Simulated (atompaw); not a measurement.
# Thulium: generating and testing a PAW (atompaw) potential

Task: generate the file, and judge it by its logarithmic derivatives, its ghosts and its cutoff.

The numbers are computed with atompaw 4.2.0.5 (LDA (PW92), scalar-relativistic, spin-unpolarised reference atom).

## (1) The atom and the settings

The settings as typed:

* element: thulium (Tm, Z = 69)
* type: PAW
* frozen core: [Kr] 4d10
* valence charge: 23
* reference configuration: 4f13 5s2 5p6 5d0 6s2 6p0
* partial waves: 5s (bound): rc 2.10 bohr; 6s (bound): rc 3.00 bohr; 5p (bound): rc 2.60 bohr; 6p (bound, empty): rc 3.00 bohr; 5d (bound, empty): rc 3.00 bohr; 5d channel at 3.9 Ry: rc 3.00 bohr; 4f (bound): rc 1.40 bohr; 4f channel at 2.05 Ry: rc 1.40 bohr
* local potential: troulliermartins scheme with l = 4 at 0 Ry, radius 2.40 bohr
* core correction: smooth core density matched at 2.40 bohr
* augmentation charge: sinc compensation charge, radius 2.90 bohr; PAW radius 3.00 bohr; waves and projectors: custom rrkj vanderbiltortho

The nodes and maxima of the atom's own shells, from an earlier all-electron run, set the scale for the radii.

All-electron outer shells of the reference configuration (LDA (PW92), scalar-relativistic, ld1.x):

```tsv
shell	level (eV)	outermost node (bohr)	outermost maximum (bohr)
4p	-325.67	0.26	0.49
4d	-171.46	0.24	0.50
5s	-53.55	0.59	1.10
5p	-27.06	0.64	1.26
6s	-4.03	1.49	3.25
4f	-3.32	–	0.49
6p	-1.17	1.84	4.67
5d	-0.95	0.72	2.12
```

## (2) Generation

The input, Tm.input:

```
Tm 69
LDA-PW scalarrelativistic loggrid 2001 logderivrange -6 5 276
6 6 5 4 0 0
6 1 0
5 2 0
4 3 13
0 0 0
c
c
c
c
v
v
c
c
c
v
v
c
c
v
v
3
3.00 2.90 2.40 2.40
n
n
y
3.9
n
y
2.05
n
custom rrkj vanderbiltortho sinc
4 0 troulliermartins
2.10
3.00
2.60
3.00
3.00
3.00
1.40
1.40
PWSCFOUT
UPFDX 0.0125d0 UPFXMIN -7.d0 UPFZMESH 69.d0
END
```

Launch:

```
atompaw < Tm.input > Tm.log
```

Output in the file Tm (summary file):

```text
 Completed calculations for Tm (AE)

 Exchange-correlation type: LDA, Perdew-Wang correlation

 Radial integration grid is logarithmic 
 r0 =   9.8597753E-05 h =   6.8032450E-03   n =      2001 rmax =   8.0000000E+01

 Scalar relativistic calculation

 AEatom converged in  77 iterations
   nz     =  69.00
   delta  =       2.190177773624E-14

 All Electron Orbital energies:         
  n  l      occupancy      energy
  1  0      2.0000000E+00 -4.3539944E+03
  2  0      2.0000000E+00 -7.3466780E+02
  3  0      2.0000000E+00 -1.6507220E+02
  4  0      2.0000000E+00 -3.2472935E+01
  5  0      2.0000000E+00 -3.9357613E+00
  6  0      2.0000000E+00 -2.9639953E-01
  2  1      6.0000000E+00 -6.4890705E+02
  3  1      6.0000000E+00 -1.3910685E+02
  4  1      6.0000000E+00 -2.3936648E+01
  5  1      6.0000000E+00 -1.9887529E+00
  6  1      0.0000000E+00 -8.5959201E-02
  3  2      1.0000000E+01 -1.0699533E+02
  4  2      1.0000000E+01 -1.2602090E+01
  5  2      0.0000000E+00 -7.0031194E-02
  4  3      1.3000000E+01 -2.4406347E-01

 Total energy
   Total                    :   -27118.05337761679766

 ---
 Completed calculations for Tm (SC)

 Exchange-correlation type: LDA, Perdew-Wang correlation

 Radial integration grid is logarithmic 
 r0 =   9.8597753E-05 h =   6.8032450E-03   n =      2001 rmax =   8.0000000E+01

 Scalar relativistic calculation

 SCatom converged in   4 iterations
   nz     =  69.00
   delta  =       1.092018807770E-15

 Valence Electron Orbital energies:         
  n  l      occupancy      energy
   5  0      2.0000000E+00 -3.9357613E+00
   6  0      2.0000000E+00 -2.9639954E-01
   5  1      6.0000000E+00 -1.9887529E+00
   6  1      0.0000000E+00 -8.5959202E-02
   5  2      0.0000000E+00 -7.0031196E-02
   4  3      1.3000000E+01 -2.4406347E-01

 Total energy
   Total                    :   -27118.05337757862071
   Valence                  :     -929.82926553350035

 PAW parameters: 
       lmax =            3
         rc =    3.0126830550679071     
        irc =         1519
   rc_shape =    2.9119230499867497     
    rc_vloc =    2.4068425426226909     
    rc_core =    2.4068425426226909     
   Vloc: Norm-conserving Troullier-Martins with l= 4;e=   0.0000E+00
   Projector type: RRKJ pseudization + Vanderbilt ortho.
   Sinc^2 compensation charge shape zeroed at   2.9119E+00

 Number of basis functions     8
 No.   n  nodes  l      Energy         Cp coeff         Occ
  1    5    4    0   -0.3935761E+01  0.1039423E+01  0.2000000E+01
  2    6    5    0   -0.2963995E+00  0.3907724E+01  0.2000000E+01
  3    5    3    1   -0.1988753E+01  0.3011443E+01  0.6000000E+01
  4    6    4    1   -0.8595920E-01  0.5109970E+01  0.0000000E+00
  5    5    2    2   -0.7003120E-01  0.5833096E+01  0.0000000E+00
  6  999    3    2    0.3900000E+01 -0.1874595E-01  0.0000000E+00
  7    4    0    3   -0.2440635E+00 -0.7006359E+00  0.1300000E+02
  8  999    1    3    0.2050000E+01 -0.1763501E+00  0.0000000E+00

 Eigenvalues of overlap operator (in the basis of projectors):
    1        2.68745623E-01
    2        3.42387889E-01
    3        9.95978536E-01
    4        9.98777298E-01
    5        6.04108099E+01
    6        7.38938411E+01
    7        1.70205158E+02
    8        8.96848658E+03

 Orbital leakage outside PAW augmentation regions
   orb  is_core?  %out_of_sphere
   1 0    T           0.00
   2 0    T           0.00
   3 0    T           0.00
   4 0    T           0.00
   5 0    F           0.14
   6 0    F          72.12
   2 1    T           0.00
   3 1    T           0.00
   4 1    T           0.00
   5 1    F           1.32
   6 1    F          93.20
   3 2    T           0.00
   4 2    T           0.00
   5 2    F          52.93
   4 3    F           0.68

 Summary of PAW energies
   Total valence energy     :   -929.82343813029206
   Smooth energy            :     22.32523617645137
   One center               :   -952.14867430674337
   Smooth kinetic           :     72.48382466315280
   Vloc energy              :    -37.27239484495038
   Smooth exch-corr         :    -13.79770422453693
   One-center xc            :   -539.58249564088578
```

Wall time 54 s (1 thread of Intel Xeon Platinum 8488C, shared host).

All-electron and pseudo partial waves u(r) = r·R(r), from the program's wave files:

```
r (bohr)   4f AE   4f PS
   0.115  0.1583  0.0007
   0.231  0.6395  0.0110
   0.346  0.9974  0.0490
   0.462  1.1274  0.1309
   0.577  1.1076  0.2548
   0.692  1.0213  0.3998
   0.808  0.9125  0.5318
   0.923  0.8042  0.6152
   1.038  0.7042  0.6356
   1.154  0.6147  0.6006
   1.269  0.5374  0.5368
   1.385  0.4702  0.4702
   1.500  0.4130  0.4130
   1.615  0.3638  0.3638
   1.731  0.3212  0.3212
   1.846  0.2848  0.2848
   1.962  0.2531  0.2531
   2.077  0.2259  0.2259
   2.192  0.2022  0.2022
   2.308  0.1814  0.1814
   2.423  0.1633  0.1633
   2.538  0.1474  0.1474
   2.654  0.1333  0.1333
   2.769  0.1209  0.1209
   2.885  0.1099  0.1099
   3.000  0.1002  0.1002
```

## (3) Scattering by logarithmic derivatives

Taken from the files of the generation run. The phase is arctan(r·u′/u) with u = r·R, unwrapped, with energies in Ry. A pole is an energy at which the radial function vanishes at the test radius. The pseudo phase is shifted by a multiple of π to meet the all-electron one at the reference energy. Levels narrower than the energy grid can be missing from the poles. The last column is the largest difference on the grid between −1 and +1 Ry.

```tsv
channel	radius (bohr)	reference (Ry)	poles AE	poles PS	window around the reference with phases within 0.05 rad (Ry)	largest difference near zero (rad)
s	3.01	-0.30	-3.92, 1.83	-3.92, 1.47	below 1.5	0.030
p	3.01	-0.09	-1.90, 3.13	-1.90, 1.83	below 0.5	0.200
d	3.01	-0.07	0.63	0.62	the whole range	0.004
f	3.01	-0.24	-0.21, 3.34	-0.21, 3.34	the whole range	0.000
```

Phases (rad) along the scan:

| E (Ry) | p AE | p PS | f AE | f PS |
| --- | --- | --- | --- | --- |
| -6.00 | 1.428 | 1.426 | 1.442 | 1.442 |
| -5.52 | 1.421 | 1.418 | 1.438 | 1.438 |
| -5.04 | 1.412 | 1.410 | 1.432 | 1.432 |
| -4.56 | 1.402 | 1.400 | 1.426 | 1.426 |
| -4.08 | 1.390 | 1.387 | 1.419 | 1.419 |
| -3.60 | 1.374 | 1.370 | 1.411 | 1.411 |
| -3.12 | 1.350 | 1.346 | 1.401 | 1.401 |
| -2.64 | 1.304 | 1.300 | 1.390 | 1.390 |
| -2.16 | 0.986 | 0.976 | 1.375 | 1.375 |
| -1.68 | -1.721 | -1.723 | 1.357 | 1.357 |
| -1.20 | -1.817 | -1.820 | 1.332 | 1.332 |
| -0.72 | -1.898 | -1.900 | 1.292 | 1.292 |
| -0.24 | -2.027 | -2.027 | -1.325 | -1.325 |
| 0.24 | -2.331 | -2.338 | -1.929 | -1.929 |
| 0.72 | -3.275 | -3.435 | -2.085 | -2.085 |
| 1.20 | -4.180 | -4.363 | -2.501 | -2.501 |
| 1.68 | -4.469 | -4.652 | -3.698 | -3.698 |
| 2.16 | -4.591 | -4.845 | -4.363 | -4.363 |
| 2.64 | -4.662 | -5.180 | -4.573 | -4.573 |
| 3.12 | -4.711 | -6.568 | -4.677 | -4.677 |
| 3.60 | -4.752 | -7.418 | -4.749 | -4.749 |
| 4.08 | -4.792 | -7.614 | -4.815 | -4.816 |
| 4.56 | -4.836 | -7.699 | -4.899 | -4.901 |

## (4) Plane-wave convergence, by spherical Bessel functions

This step uses the generator's waves and projectors in a separate script. Basis: spherical Bessel functions vanishing at 20 bohr, q² up to the cutoff; potential fixed at the reference.

All-electron valence levels (Ry): 5s -3.9358, 6s -0.2964, 5p -1.9888, 6p -0.0860, 5d -0.0700, 4f -0.2441. The lowest levels of each channel (Ry) by cutoff; the last column sums, over occupied levels, occupation times the distance from the level at 400 Ry. A positive value at high cutoff is not a bound level.

| cutoff (Ry) | s #1 | s #2 | p #1 | p #2 | d #1 | f #1 | Σ f·Δε (mRy) |
| --- | --- | --- | --- | --- | --- | --- | --- |
| 8 | -3.8902 | -0.2964 | -1.9453 | -0.0859 | -0.0650 | 0.0998 | 4822.3 |
| 15 | -3.9353 | -0.2964 | -1.9884 | -0.0859 | -0.0699 | 0.0998 | 4473.0 |
| 21 | -3.9356 | -0.2964 | -1.9887 | -0.0859 | -0.0700 | 0.0998 | 4470.2 |
| 35 | -3.9357 | -0.2964 | -1.9888 | -0.0859 | -0.0700 | -0.0939 | 1952.1 |
| 45 | -3.9358 | -0.2964 | -1.9888 | -0.0859 | -0.0700 | -0.2033 | 529.4 |
| 60 | -3.9358 | -0.2964 | -1.9888 | -0.0859 | -0.0700 | -0.2380 | 78.9 |
| 80 | -3.9358 | -0.2964 | -1.9888 | -0.0859 | -0.0700 | -0.2433 | 9.8 |
| 110 | -3.9358 | -0.2964 | -1.9888 | -0.0859 | -0.0700 | -0.2439 | 2.1 |
| 140 | -3.9358 | -0.2964 | -1.9888 | -0.0859 | -0.0700 | -0.2440 | 1.3 |
| 160 | -3.9358 | -0.2964 | -1.9888 | -0.0859 | -0.0700 | -0.2440 | 0.4 |
| 200 | -3.9358 | -0.2964 | -1.9888 | -0.0859 | -0.0700 | -0.2440 | 0.3 |
| 400 | -3.9358 | -0.2964 | -1.9888 | -0.0859 | -0.0700 | -0.2440 | 0.0 |

The sum stays within 10 mRy from 80 Ry and within 1 mRy from 160 Ry. The sum leaves out empty levels, which can need more. Ghost test: no level below the all-electron spectrum of its channel (s, p, d, f tested).

## (5) Summary of results

| quantity | value |
| --- | --- |
| cutoffs for 10 and 1 mRy, occupied levels | 80 Ry and 160 Ry |
| bound ghosts | none found |
| largest phase difference near zero energy, channels read | 0.200 rad |
| lowest eigenvalue of the overlap (Bessel basis) | 0.133 (f) |
| share of valence orbitals outside the PAW sphere | 5s 0 %, 6s 72 %, 5p 1 %, 6p 93 %, 5d 53 %, 4f 1 % |
| UPF file | written |

The potential is hard: the looser tolerance needs 80 Ry. The slowest occupied level is 4f: taken alone it needs 80 Ry to come within 1 mRy, against 15 Ry for 5s. The Bessel-basis test finds no level below the valence levels. Near zero energy the largest phase difference among the channels read is 0.20 rad, in the p channel. In the p channel the atom's pole at 3.13 Ry sits lower, at 1.83 Ry, in the pseudo curve. These are tests on the free atom; a crystal test is still owed.
